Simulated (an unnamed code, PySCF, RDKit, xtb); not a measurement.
# C4H8GeOS: which of the isomers drawn lies lowest?, part 2 of 3

A sample of isomers of C4H8GeOS is drawn. Aim: find which of them has the lowest free energy at 298.15 K, then its properties. The sample is small against all isomers, and the most stable one of this formula need not be in it.

xtb, the unnamed code and PySCF; isolated molecules. The steps go on from the part before.

### Step 6. The relaxed candidates

| label | spin | r2SCAN-D4/def2-SVP (kcal/mol) | PBE0-D3(BJ)/def2-SVP, relaxed (kcal/mol) | time |
| --- | --- | --- | --- | --- |
| c197b | singlet | 0.0 | 0.0 | 49 s |
| c005a | singlet | 5.4 | 3.9 | 56 s |
| c081b | singlet | 10.3 | 10.0 | 42 s |

c197b: Bond lengths: C1–C2 1.521 Å, C2–C4 1.531 Å, C3–C4 1.514 Å, C3–Ge5 1.962 Å, C4–O6 1.204 Å, C2–S7 1.844 Å, Ge5–S7 2.242 Å, C1–H8 1.099 Å, C1–H9 1.101 Å, C1–H10 1.102 Å, C2–H11 1.099 Å, Ge5–H12 1.536 Å, Ge5–H13 1.539 Å, C3–H14 1.097 Å, C3–H15 1.102 Å. Some angles: C1–C2–C4 112.6°, C1–C2–S7 112.5°, C4–C2–S7 108.7°, C2–C4–C3 114.8°, C2–C4–O6 121.8°, C3–C4–O6 123.5°, C4–C3–Ge5 105.9°, C3–Ge5–S7 95.4°, C2–S7–Ge5 93.7°, C1–C2–H11 110.6°.

c005a: Bond lengths: C1–C2 1.337 Å, C2–C3 1.516 Å, C2–C4 1.501 Å, C4–Ge5 1.961 Å, C3–O6 1.410 Å, Ge5–O6 1.800 Å, Ge5–S7 2.216 Å, C1–H8 1.093 Å, C1–H9 1.094 Å, C3–H10 1.110 Å, C3–H11 1.103 Å, Ge5–H12 1.532 Å, S7–H13 1.352 Å, C4–H14 1.097 Å, C4–H15 1.104 Å. Some angles: C1–C2–C3 123.4°, C1–C2–C4 124.9°, C3–C2–C4 111.4°, C2–C3–O6 110.7°, C2–C4–Ge5 98.8°, C4–Ge5–O6 91.9°, C4–Ge5–S7 113.4°, O6–Ge5–S7 112.3°, C3–O6–Ge5 111.8°, C2–C1–H8 121.6°.

c081b: Bond lengths: C1–C2 1.509 Å, C2–C3 1.529 Å, C3–C4 1.525 Å, C2–Ge5 1.988 Å, C4–Ge5 1.985 Å, C3–O6 1.203 Å, Ge5–S7 2.222 Å, C1–H8 1.100 Å, C1–H9 1.101 Å, C1–H10 1.099 Å, C2–H11 1.107 Å, C4–H12 1.102 Å, C4–H13 1.097 Å, Ge5–H14 1.536 Å, S7–H15 1.351 Å. Some angles: C1–C2–C3 117.1°, C1–C2–Ge5 128.1°, C3–C2–Ge5 85.3°, C2–C3–C4 105.2°, C2–C3–O6 126.1°, C4–C3–O6 127.5°, C3–C4–Ge5 85.5°, C2–Ge5–C4 75.3°, C2–Ge5–S7 113.2°, C4–Ge5–S7 118.2°.

### Step 7. Vibrations and thermal terms

The lowest few in one piece go on as finalists. In this search the thermal terms come from GFN2-xTB at its own nearest minimum. The first, c197b:

start.xyz

```xyz
15
c197b
C     -0.588304     1.044300    -0.308583
C      0.312235    -0.086294    -0.783190
C     -1.253901    -2.077124    -0.383376
C      0.053298    -1.397416    -0.036198
Ge    -1.408925    -1.978451    -2.336917
O      0.851765    -1.851743     0.741383
S      0.158003    -0.396364    -2.594084
H     -0.345600     1.973506    -0.843064
H     -1.650235     0.824024    -0.496453
H     -0.452001     1.218906     0.771045
H      1.368521     0.161889    -0.607130
H     -0.990119    -3.272625    -3.050296
H     -2.798517    -1.525186    -2.817641
H     -1.266281    -3.094779     0.026627
H     -2.089547    -1.507414     0.054171
```

Started as:

```console
$ xtb start.xyz --gfn 2 --ohess tight
```

Log (excerpt; [...] marks lines left out):

```text
[...]
         ::                     SUMMARY                     ::
         :::::::::::::::::::::::::::::::::::::::::::::::::::::
         :: total energy             -21.892484081969 Eh    ::
         :: gradient norm              0.000139796645 Eh/a0 ::
         :: HOMO-LUMO gap              2.899740599888 eV    ::
         ::.................................................::
         :: SCC energy               -22.105771726060 Eh    ::
         :: -> isotropic ES            0.025551346271 Eh    ::
         :: -> anisotropic ES          0.001526282275 Eh    ::
         :: -> anisotropic XC          0.008887641985 Eh    ::
         :: -> dispersion             -0.012846247420 Eh    ::
         :: repulsion energy           0.213287644091 Eh    ::
         :: add. restraining           0.000000000000 Eh    ::
         :: total charge              -0.000000000000 e     ::
         :::::::::::::::::::::::::::::::::::::::::::::::::::::
[...]
          | TOTAL ENERGY              -21.892484081980 Eh   |
          | TOTAL ENTHALPY            -21.776600065501 Eh   |
          | TOTAL FREE ENERGY         -21.820571531177 Eh   |
          | GRADIENT NORM               0.000139857053 Eh/α |
[...]
```

### Step 8. Thermal terms of the finalists

As xtb prints them, at 298.15 K, with its own treatment of low modes:

```
label                         SMILES     spin  lowest mode (cm⁻¹)  zero-point (kcal/mol)  G − E (kcal/mol)
c197b     C[C@@H]1[S][GeH2][CH2]C1=O  singlet                  46                   66.6              45.1
c005a     C=C1C[O][Ge@H]([SH])[CH2]1  singlet                  41                   65.6              43.5
c081b  C[C@@H]1C(=O)[CH2][Ge@H]1[SH]  singlet                  52                   65.0              42.3
```

### Step 9. The final energy

Single points at CCSD(T)/def2-SVP + MP2/def2-TZVPP - MP2/def2-SVP on the refined geometries decide the order.

c197b, CCSD(T)/def2-SVP:

input.yaml

```yaml
crystal:
  periodic: [false, false, false]
  atoms:
    - symbol: C
      position_ang: [-0.588304, 1.044300, -0.308583]
    - symbol: C
      position_ang: [0.312235, -0.086294, -0.783190]
    - symbol: C
      position_ang: [-1.253901, -2.077124, -0.383376]
    - symbol: C
      position_ang: [0.053298, -1.397416, -0.036198]
    - symbol: Ge
      position_ang: [-1.408925, -1.978451, -2.336917]
    - symbol: O
      position_ang: [0.851765, -1.851743, 0.741383]
    - symbol: S
      position_ang: [0.158003, -0.396364, -2.594084]
    - symbol: H
      position_ang: [-0.345600, 1.973506, -0.843064]
    - symbol: H
      position_ang: [-1.650235, 0.824024, -0.496453]
    - symbol: H
      position_ang: [-0.452001, 1.218906, 0.771045]
    - symbol: H
      position_ang: [1.368521, 0.161889, -0.607130]
    - symbol: H
      position_ang: [-0.990119, -3.272625, -3.050296]
    - symbol: H
      position_ang: [-2.798517, -1.525186, -2.817641]
    - symbol: H
      position_ang: [-1.266281, -3.094779, 0.026627]
    - symbol: H
      position_ang: [-2.089547, -1.507414, 0.054171]
basis:
  gaussian: {orbitals: def2-SVP}
correlation: {method: ccsd_t, frozen_orbitals: {H: 0, S: 5, C: 1, O: 1, Ge: 9}}
```

Started as:

```console
$ dft run input.yaml --threads 4 --pin off --max-ram 7830MiB --events-out events.jsonl --progress --plain --runs-dir runs
```

Log (excerpt; [...] marks lines left out):

```text
Warning: RAYON_NUM_THREADS=4 ignored (pool sized by the plan → 4); use --threads N
Functional definition: HF
  name "HF"
[...]
1602 factors; integrals over basis functions are off by at most 1.4e-3 eV
[...]
mean field -73561.80949714 eV, -2703.3466370346 hartree, gradient 2.0e-6 eV, S^2 0.000000; 0 other end points of the search recorded, 0 dependent functions left out
19 core orbitals not correlated: weight in the atoms' cores, before any rotation towards them, 1.000 or more for the frozen orbitals, at most 0.000 for the correlated occupied ones
reference -73561.80949714 eV, -2703.3466370346 hartree; 25, 25 occupied and 116, 116 virtual orbitals, 1602 factors
second order -29.59631120 eV of doubles, -0.00000000 eV of singles
cycle   1  -29.99263763 eV  change   -4.0e-1 eV  update   1.4e-1
[...]
cycle   9  -31.05554561 eV  change   -3.3e-5 eV  update   5.3e-5
perturbative correction -1.08246785 eV, -0.0397799597 hartree
Total energy: -73593.94751060 eV, -2704.5276872451 hartree
```

It took 61 s on 4 threads of Arm Neoverse V1, shared host; peak memory 1.6 GiB.

### Step 10. c197b at MP2/def2-TZVPP

Edit input.yaml of step 9 so:

```diff
@@ -34,3 +34,6 @@
 basis:
-  gaussian: {orbitals: def2-SVP}
-correlation: {method: ccsd_t, frozen_orbitals: {H: 0, S: 5, C: 1, O: 1, Ge: 9}}
+  gaussian:
+    orbitals: def2-TZVPP
+correlation:
+  method: mp2
+  frozen_orbitals: {H: 0, S: 5, C: 1, O: 1, Ge: 9}
```

Started as:

```console
$ dft run input.yaml --threads 4 --pin off --max-ram 7830MiB --events-out events.jsonl --progress --plain --runs-dir runs
```

Log (excerpt; [...] marks lines left out):

```text
Warning: RAYON_NUM_THREADS=4 ignored (pool sized by the plan → 4); use --threads N
[... 2 set-up lines as earlier in the session ...]
[...]
2152 factors; integrals over basis functions are off by at most 1.0e-3 eV
[...]
mean field -73579.93453720 eV, -2704.0127199713 hartree, gradient 5.2e-6 eV, S^2 0.000000; 0 other end points of the search recorded, 0 dependent functions left out
19 core orbitals not correlated: weight in the atoms' cores, before any rotation towards them, 1.000 or more for the frozen orbitals, at most 0.000 for the correlated occupied ones
reference -73579.93453720 eV, -2704.0127199713 hartree; 25, 25 occupied and 313, 313 virtual orbitals, 2152 factors
second order -36.06880037 eV of doubles, -0.00000000 eV of singles
Total energy: -73616.00333758 eV, -2705.3382239366 hartree
```

It took 14 s on 4 threads of Arm Neoverse V1, shared host; peak memory 1.5 GiB.

### Step 11. c005a at CCSD(T)/def2-SVP

input.yaml

```yaml
crystal:
  periodic: [false, false, false]
  atoms:
    - {symbol: C, position_ang: [-2.619930, -2.259106, -0.080657]}
    - {symbol: C, position_ang: [-1.541067, -1.471915, -0.025339]}
    - {symbol: C, position_ang: [-1.523882, -0.126091, 0.672860]}
    - {symbol: C, position_ang: [-0.245574, -1.738518, -0.734674]}
    - {symbol: Ge, position_ang: [0.080207, 0.057805, -1.450606]}
    - {symbol: O, position_ang: [-0.819702, 0.825168, -0.094205]}
    - {symbol: S, position_ang: [-0.889314, 0.414663, -3.410664]}
    - {symbol: H, position_ang: [-2.599570, -3.223465, -0.595499]}
    - {symbol: H, position_ang: [-3.556358, -1.967371, 0.403664]}
    - {symbol: H, position_ang: [-1.036222, -0.233571, 1.663695]}
    - {symbol: H, position_ang: [-2.554073, 0.224689, 0.853289]}
    - {symbol: H, position_ang: [1.494839, 0.640313, -1.533665]}
    - {symbol: H, position_ang: [-2.005138, -0.257629, -3.047368]}
    - {symbol: H, position_ang: [-0.305269, -2.538558, -1.482703]}
    - {symbol: H, position_ang: [0.567733, -1.962979, -0.021933]}
basis:
  gaussian: {orbitals: def2-SVP}
correlation: {method: ccsd_t, frozen_orbitals: {H: 0, S: 5, C: 1, O: 1, Ge: 9}}
```

Started as:

```console
$ dft run input.yaml --threads 4 --pin off --max-ram 7830MiB --events-out events.jsonl --progress --plain --runs-dir runs
```

Log (excerpt; [...] marks lines left out):

```text
Warning: RAYON_NUM_THREADS=4 ignored (pool sized by the plan → 4); use --threads N
[... 2 set-up lines as earlier in the session ...]
[...]
1603 factors; integrals over basis functions are off by at most 1.4e-3 eV
[...]
mean field -73561.82356257 eV, -2703.3471539295 hartree, gradient 9.5e-6 eV, S^2 0.000000; 0 other end points of the search recorded, 0 dependent functions left out
19 core orbitals not correlated: weight in the atoms' cores, before any rotation towards them, 1.000 or more for the frozen orbitals, at most 0.000 for the correlated occupied ones
reference -73561.82356257 eV, -2703.3471539295 hartree; 25, 25 occupied and 116, 116 virtual orbitals, 1603 factors
second order -29.41533882 eV of doubles, -0.00000000 eV of singles
cycle   1  -29.92891640 eV  change   -5.1e-1 eV  update   1.3e-1
[...]
cycle   9  -30.94798783 eV  change   -1.4e-5 eV  update   3.7e-5
perturbative correction -1.04801180 eV, -0.0385137233 hartree
Total energy: -73593.81956220 eV, -2704.5229852282 hartree
```

It took 60 s on 4 threads of Arm Neoverse V1, shared host; peak memory 1.6 GiB.

### Step 12. Free energies and the winner

Energies in kcal/mol from c005a; G adds the thermal terms to the CCSD(T)/def2-SVP + MP2/def2-TZVPP - MP2/def2-SVP energy. The columns left of the relaxed level are at the tight-binding geometries.

```
label                         SMILES     spin  GFN2-xTB  HF/STO-3G  r2SCAN-D4/def2-SVP  PBE0-D3(BJ)/def2-SVP  HF/def2-SVP  MP2/def2-SVP  CCSD(T)/def2-SVP + MP2/def2-TZVPP - MP2/def2-SVP    G  share at equilibrium     T1
c005a     C=C1C[O][Ge@H]([SH])[CH2]1  singlet       0.0        0.0                 0.0                   0.0          0.0           0.0                                               0.0  0.0                99.5 %  0.011
c197b     C[C@@H]1[S][GeH2][CH2]C1=O  singlet       2.1      -14.6                -5.4                  -3.9          0.3          -3.8                                               1.6  3.1                 0.5 %  0.012
c081b  C[C@@H]1C(=O)[CH2][Ge@H]1[SH]  singlet      19.0        7.7                 4.9                   6.1         10.9           7.5                                              11.1  9.8               < 0.1 %  0.012
```

Lowest found: c005a, `C=C1C[O][Ge@H]([SH])[CH2]1`, a singlet. Bond lengths: C1–C2 1.337 Å, C2–C3 1.516 Å, C2–C4 1.501 Å, C4–Ge5 1.961 Å, C3–O6 1.410 Å, Ge5–O6 1.800 Å, Ge5–S7 2.216 Å, C1–H8 1.093 Å, C1–H9 1.094 Å, C3–H10 1.110 Å, C3–H11 1.103 Å, Ge5–H12 1.532 Å, S7–H13 1.352 Å, C4–H14 1.097 Å, C4–H15 1.104 Å. Some angles: C1–C2–C3 123.4°, C1–C2–C4 124.9°, C3–C2–C4 111.4°, C2–C3–O6 110.7°, C2–C4–Ge5 98.8°, C4–Ge5–O6 91.9°, C4–Ge5–S7 113.4°, O6–Ge5–S7 112.3°, C3–O6–Ge5 111.8°, C2–C1–H8 121.6°.

```xyz
15

C    -2.6199   -2.2591   -0.0807
C    -1.5411   -1.4719   -0.0253
C    -1.5239   -0.1261    0.6729
C    -0.2456   -1.7385   -0.7347
Ge    0.0802    0.0578   -1.4506
O    -0.8197    0.8252   -0.0942
S    -0.8893    0.4147   -3.4107
H    -2.5996   -3.2235   -0.5955
H    -3.5564   -1.9674    0.4037
H    -1.0362   -0.2336    1.6637
H    -2.5541    0.2247    0.8533
H     1.4948    0.6403   -1.5337
H    -2.0051   -0.2576   -3.0474
H    -0.3053   -2.5386   -1.4827
H     0.5677   -1.9630   -0.0219
```

### Step 13. Density, orbitals and dipole (PBE0/def2-SVPD)

input.yaml

```yaml
crystal:
  periodic: [false, false, false]
  atoms:
    - symbol: C
      position_ang: [-2.619930, -2.259106, -0.080657]
    - symbol: C
      position_ang: [-1.541067, -1.471915, -0.025339]
    - symbol: C
      position_ang: [-1.523882, -0.126091, 0.672860]
    - symbol: C
      position_ang: [-0.245574, -1.738518, -0.734674]
    - symbol: Ge
      position_ang: [0.080207, 0.057805, -1.450606]
    - symbol: O
      position_ang: [-0.819702, 0.825168, -0.094205]
    - symbol: S
      position_ang: [-0.889314, 0.414663, -3.410664]
    - symbol: H
      position_ang: [-2.599570, -3.223465, -0.595499]
    - symbol: H
      position_ang: [-3.556358, -1.967371, 0.403664]
    - symbol: H
      position_ang: [-1.036222, -0.233571, 1.663695]
    - symbol: H
      position_ang: [-2.554073, 0.224689, 0.853289]
    - symbol: H
      position_ang: [1.494839, 0.640313, -1.533665]
    - symbol: H
      position_ang: [-2.005138, -0.257629, -3.047368]
    - symbol: H
      position_ang: [-0.305269, -2.538558, -1.482703]
    - symbol: H
      position_ang: [0.567733, -1.962979, -0.021933]
basis:
  gaussian: {orbitals: def2-SVPD}
hamiltonian: {xc: pbe0}
output: {forces: true, orbitals: {seedname: orbitals}}
```

Started as:

```console
$ dft run input.yaml --threads 4 --pin off --max-ram 7830MiB --events-out events.jsonl --progress --plain --runs-dir runs
```

Log (excerpt; [...] marks lines left out):

```text
Warning: RAYON_NUM_THREADS=4 ignored (pool sized by the plan → 4); use --threads N
[... 2 set-up lines as earlier in the session ...]
[...]
2278 factors; integrals over basis functions are off by at most 1.1e-3 eV
[...]
mean field -73646.99564728 eV, -2706.4771703110 hartree, gradient 1.9e-5 eV, S^2 0.000000; 0 other end points of the search recorded, 0 dependent functions left out
[...]
Atom 10 at    -2.554073     0.224689     0.853289 Å, force     0.062740     0.003580    -0.042969 eV/Å
Atom 11 at     1.494839     0.640313    -1.533665 Å, force    -0.019666     0.017296    -0.004208 eV/Å
Atom 12 at    -2.005138    -0.257629    -3.047368 Å, force    -0.030733    -0.001280    -0.027432 eV/Å
Atom 13 at    -0.305269    -2.538558    -1.482703 Å, force    -0.006094     0.037411     0.046678 eV/Å
Atom 14 at     0.567733    -1.962979    -0.021933 Å, force    -0.029614     0.007629    -0.020886 eV/Å
Dipole moment:     0.065064    -0.466437     0.167263 e Å
```

Run time: 9.3 s. Hardware: 4 threads of Arm Neoverse V1, shared host; peak memory 0.99 GiB.

### Step 14. Electronic excitations (TD-PBE0/def2-SVPD)

An in-house driver calls PySCF's response routines at TD-PBE0/def2-SVPD; it has no typed input.

Log:

```text
coarse grid: 59408 points
cycle   1  E = -2706.3546233167  dE =  2.069e-01  |g| = 8.000e-01  |ddm| = 6.139e+00
cycle   2  E = -2706.1309436815  dE =  2.237e-01  |g| = 1.347e+00  |ddm| = 2.920e+00
cycle   3  E = -2706.4697818505  dE = -3.388e-01  |g| = 1.846e-01  |ddm| = 1.869e+00
cycle   4  E = -2706.4767400718  dE = -6.958e-03  |g| = 4.755e-02  |ddm| = 3.675e-01
cycle   5  E = -2706.4771768825  dE = -4.368e-04  |g| = 1.248e-02  |ddm| = 1.016e-01
cycle   6  E = -2706.4772156683  dE = -3.879e-05  |g| = 4.955e-03  |ddm| = 3.067e-02
cycle   7  E = -2706.4772215633  dE = -5.895e-06  |g| = 1.409e-03  |ddm| = 1.043e-02
final grid: 123800 points
cycle   8  E = -2706.4772322201  dE =  5.768e-07  |g| = 2.245e-03  |ddm| = 1.866e-02
cycle   9  E = -2706.4772295454  dE =  2.675e-06  |g| = 3.931e-03  |ddm| = 1.015e-02
cycle  10  E = -2706.4772335021  dE = -3.957e-06  |g| = 2.721e-04  |ddm| = 6.462e-03
cycle  11  E = -2706.4772335220  dE = -1.986e-08  |g| = 2.665e-05  |ddm| = 5.628e-04
cycle  12  E = -2706.4772335221  dE = -1.173e-10  |g| = 7.116e-06  |ddm| = 5.902e-05
converged SCF energy = -2706.4772335221

Static polarisability (au): isotropic 100.702, principal 84.840 99.561 117.706

Singlet excitations
state   eV       nm        f      main configurations
  1   5.8663    211.3   0.06403   H->L 0.77, H-2->L 0.10
  2   6.0047    206.5   0.00162   H->L+1 0.45, H->L+2 0.17, H-1->L+1 0.09
  3   6.1344    202.1   0.00933   H-2->L 0.35, H-1->L 0.33, H->L+2 0.21
  4   6.2402    198.7   0.03967   H->L+2 0.35, H->L+1 0.30, H-1->L 0.12
  5   6.5667    188.8   0.04785   H->L+3 0.22, H-1->L+2 0.20, H-2->L 0.17
  6   6.6373    186.8   0.07401   H->L+3 0.38, H-2->L+1 0.15, H-1->L+1 0.14
  7   6.6716    185.8   0.11322   H-1->L+1 0.47, H-1->L 0.18, H->L+1 0.10
  8   6.7894    182.6   0.02409   H->L+4 0.36, H-2->L+1 0.18, H-1->L+2 0.18

Triplet excitations (Tamm-Dancoff, eV): 4.0968 5.5586 5.7563
```

The roots found:

```
excited state  energy (eV)  strength
            1        5.866    0.0640
            2        6.005    0.0016
            3        6.134    0.0093
            4        6.240    0.0397
            5        6.567    0.0478
            6        6.637    0.0740
            7        6.672    0.1132
            8        6.789    0.0241
```

(Continued in part 3 of 3.)
